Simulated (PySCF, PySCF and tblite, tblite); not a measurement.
# C8H11N: a path driven as rotation about a bond, and NMR exchange, part 2 of 2

PySCF and tblite. Atoms count from 0. Earlier steps stand in the parts before.

## (8) Shieldings, end: CAM-B3LYP/pcSseg-1

The job: settings as JSON, then the geometry in Å.

```
{"job": {"kind": "nmr", "xc": "CAM-B3LYP", "basis": "pcSseg-1", "pop": false}, "charge": 0, "multiplicity": 1}
C     -2.652807     0.809885    -1.193647
C     -2.750694     0.182881    -0.029967
C     -1.738071    -0.718315     0.528866
C     -2.120971    -1.767518     1.270893
C     -0.323869    -0.484284     0.292097
C      0.241903     0.698154     0.007518
C      1.666764     0.861412    -0.169269
N      2.471846    -0.112002    -0.109608
C      3.868159     0.096620    -0.292819
H     -3.449188     1.430894    -1.568180
H     -1.785418     0.710418    -1.824407
H     -3.660370     0.269895     0.551165
H     -3.157687    -1.956094     1.492687
H     -1.406091    -2.462350     1.676845
H      0.334254    -1.333280     0.418858
H     -0.356046     1.594576    -0.081195
H      2.012546     1.890415    -0.363174
H      4.387088    -0.255009     0.600899
H      4.139294     1.145686    -0.483479
H      4.200186    -0.521610    -1.129005
```

Log:

```text
coarse grid: 16576 points
cycle   1  E = -365.7653658944  dE =  1.461e+00  |g| = 4.080e-01  |ddm| = 4.112e+00
cycle   2  E = -365.7702544287  dE = -4.889e-03  |g| = 4.453e-01  |ddm| = 1.010e+00
cycle   3  E = -365.8107132638  dE = -4.046e-02  |g| = 9.772e-02  |ddm| = 5.368e-01
cycle   4  E = -365.8126819663  dE = -1.969e-03  |g| = 3.322e-02  |ddm| = 1.046e-01
cycle   5  E = -365.8129577454  dE = -2.758e-04  |g| = 5.129e-03  |ddm| = 4.187e-02
cycle   6  E = -365.8129647139  dE = -6.969e-06  |g| = 2.787e-03  |ddm| = 8.194e-03
final grid: 159752 points
cycle   7  E = -365.8897946991  dE = -3.752e-05  |g| = 5.409e-03  |ddm| = 2.844e-02
cycle   8  E = -365.8897937634  dE =  9.357e-07  |g| = 5.766e-03  |ddm| = 1.024e-02
cycle   9  E = -365.8898020972  dE = -8.334e-06  |g| = 8.977e-04  |ddm| = 5.448e-03
cycle  10  E = -365.8898023038  dE = -2.065e-07  |g| = 1.361e-04  |ddm| = 8.640e-04
cycle  11  E = -365.8898023096  dE = -5.788e-09  |g| = 8.812e-05  |ddm| = 3.003e-04
cycle  12  E = -365.8898023114  dE = -1.869e-09  |g| = 2.193e-05  |ddm| = 8.247e-05
cycle  13  E = -365.8898023116  dE = -1.768e-10  |g| = 8.134e-06  |ddm| = 4.728e-05
converged SCF energy = -365.8898023116

GIAO shielding tensors (ppm)
atom      isotropic    diamagn.    paramagn.     s11        s22        s33       span
  0 C       55.414     256.697    -201.283    -64.259     62.602    167.898    232.157
  1 C       37.513     253.600    -216.087    -85.574     52.210    145.902    231.476
  2 C       28.845     258.183    -229.337    -88.816     23.636    151.716    240.532
  3 C       56.507     250.847    -194.340    -47.491     66.365    150.647    198.139
  4 C       37.851     257.957    -220.106    -74.538     37.219    150.871    225.409
  5 C       48.206     258.322    -210.116    -58.565     53.648    149.534    208.099
  6 C       20.580     253.696    -233.116    -83.287     42.400    102.625    185.912
  7 N     -116.629     331.010    -447.639   -514.344   -107.371    271.827    786.172
  8 C      133.204     243.175    -109.971    106.177    117.043    176.391     70.214
  9 H       26.128      27.870      -1.742     23.367     26.077     28.940      5.573
 10 H       25.954      34.214      -8.260     22.443     25.614     29.807      7.363
 11 H       25.046      29.628      -4.582     23.194     23.584     28.360      5.167
 12 H       26.345      29.470      -3.126     23.439     25.542     30.054      6.615
 13 H       26.239      32.298      -6.059     23.308     25.380     30.030      6.722
 14 H       23.791      36.395     -12.604     21.063     22.227     28.083      7.019
 15 H       25.296      35.990     -10.694     21.993     24.258     29.636      7.643
 16 H       23.861      32.221      -8.360     22.471     23.529     25.583      3.111
 17 H       27.696      27.198       0.498     24.690     26.651     31.747      7.057
 18 H       28.615      27.335       1.280     26.548     27.178     32.119      5.572
 19 H       27.643      27.448       0.195     24.793     26.575     31.562      6.770
```

It took 69 s on 1 thread of Arm Neoverse N1, shared host; peak memory 1.1 GiB.

Key values: HOMO -7.49 eV, LUMO -0.55 eV; dipole 1.08 D.

## (9) Barriers, rates and exchange

The job: settings as JSON, then the geometry in Å.

```
{"job": {"smiles": "C=CC(=C)/C=C/C=N/C", "charge": 0, "mult": 1, "motion": "rotation", "what": "diene or enone", "atoms": [5, 6], "drives": [{"terms": [["t", [4, 5, 6, 7], 0.25], ["t", [4, 5, 6, 16], 0.25], ["t", [15, 5, 6, 7], 0.25], ["t", [15, 5, 6, 16], 0.25]], "by": 180, "n": 12}], "study": "path", "level": {"kind": "nmr", "xc": "CAM-B3LYP", "basis": "pcSseg-1"}, "fields": [60, 100, 700], "first": 2, "seed": 32, "kind": "path"}, "charge": 0, "multiplicity": 1}
C     -2.416331     1.405621    -0.473883
C     -2.649960     0.352345     0.296022
C     -1.892520    -0.902237     0.266112
C     -2.519546    -2.059969     0.519640
C     -0.469781    -0.904933    -0.034433
C      0.371526     0.125347     0.133482
C      1.779576     0.032393    -0.151155
N      2.545477     1.021849     0.030482
C      3.936427     0.919944    -0.256383
H     -3.037613     2.284062    -0.427178
H     -1.611887     1.426455    -1.189494
H     -3.499196     0.357499     0.967803
H     -3.565636    -2.093133     0.771940
H     -2.003889    -3.004516     0.484142
H     -0.069961    -1.856654    -0.366107
H      0.031009     1.078082     0.509985
H      2.143874    -0.935497    -0.534287
H      4.191872     1.687154    -0.989530
H      4.240441    -0.066192    -0.637415
H      4.490970     1.143059     0.656921
```

Log:

```text
stationary points (kcal/mol above the start)
  n  kind          group   xTB      DFT    lowest mode
  0  minimum      C1       0.00     0.00      65.1
  1  saddle       C1       6.65     8.28    -148.8
  2  minimum      C1       1.16     1.92      47.1

GFN2-xTB energies: T/K, barrier G, reaction G (kcal/mol), k forward, k back (1/s)
 150.00     6.17     1.11    3.2e+03   1.34e+05
 200.00     6.23     1.09   6.56e+05   1.02e+07
 250.00     6.30     1.07   1.63e+07    1.4e+08
 298.15     6.38     1.04   1.31e+08   7.66e+08
 350.00     6.48     1.02    6.6e+08   2.86e+09
 400.00     6.58     1.00   2.12e+09   7.42e+09
 500.00     6.82     0.95   1.09e+10   2.85e+10

CAM-B3LYP/pcSseg-1 + D3(BJ) energies: T/K, barrier G, reaction G (kcal/mol), k forward, k back (1/s)
 150.00     7.80     1.87       13.7   7.33e+03
 200.00     7.85     1.85    1.1e+04   1.15e+06
 250.00     7.92     1.83   6.17e+05   2.44e+07
 298.15     8.00     1.80   8.44e+06   1.77e+08
 350.00     8.10     1.78   6.36e+07   8.23e+08
 400.00     8.21     1.76   2.73e+08    2.5e+09
 500.00     8.44     1.71   2.13e+09   1.19e+10
```

Barriers by level (kcal/mol; entropies in cal/(mol K)). Zero-point and thermal terms come from xTB in every row. ΔG‡ leaves symmetry out; the rate counts one path; effective ΔG‡, where given, is the barrier that would give that rate by Eyring's equation alone:

| level | ΔE‡ | with zero-point | ΔH‡ | ΔS‡ | ΔG‡ (298 K) | ΔE of reaction | k at 298 K (1/s) | effective ΔG‡ |
| --- | --- | --- | --- | --- | --- | --- | --- | --- |
| GFN2-xTB | 6.65 | 6.10 | 5.77 | -2.1 | 6.38 | 1.15 | 1.3e+08 | 6.38 |
| CAM-B3LYP/pcSseg-1 + D3(BJ) | 8.28 | 7.72 | 7.39 | -2.1 | 8.00 | 1.92 | 8.4e+06 | 8.00 |

Sites that the driver pairs across this motion, and where their lines would merge (no couplings; faster rotations or exchange between molecules can average them sooner):

| nucleus | sites: shielding (ppm) | proton frequency (MHz) | spread (Hz) | coalescence (K) | lines at 298 K |
| --- | --- | --- | --- | --- | --- |
| ¹³C | C5: 38.0; C5 (end): 48.2 | 700 | 1802 | not given | – |
| ¹⁵N | N7: -134.3; N7 (end): -116.6 | 700 | 1254 | not given | – |
| ¹H | H14: 25.15; H14 (end): 23.79 | 700 | 951 | not given | – |
| ¹³C | C6: 15.7; C6 (end): 20.6 | 700 | 852 | not given | – |
| ¹³C | C4: 34.5; C4 (end): 37.9 | 700 | 583 | not given | – |
| ¹H | H15: 24.72; H15 (end): 25.30 | 700 | 403 | not given | – |
| ¹³C | C3: 58.0; C3 (end): 56.5 | 700 | 257 | not given | – |
| ¹³C | C1: 38.4; C1 (end): 37.5 | 700 | 159 | not given | – |

A dash: the driver gave no coalescence for this row (it judged the minor form too scarce).

Rows that set an atom against itself at the end compare its shielding in the two forms.

## (10) Outcome

The summary covers parts 1 to 2.

```
                             quantity                             value
barrier (CAM-B3LYP/pcSseg-1 + D3(BJ))  ΔE‡ 8.3, ΔG‡(298 K) 8.0 kcal/mol
                   barrier (GFN2-xTB)                  ΔE‡ 6.7 kcal/mol
                        rate at 298 K                       8.4e+06 s⁻¹
                      end of the path       1.9 kcal/mol from the start
```

In words: DFT puts the top 8.3 kcal/mol above the start (xTB: 6.7); the rate from the DFT barrier is 8.4e+06 s⁻¹ at 298 K. An error of 1.4 kcal/mol changes that rate tenfold.
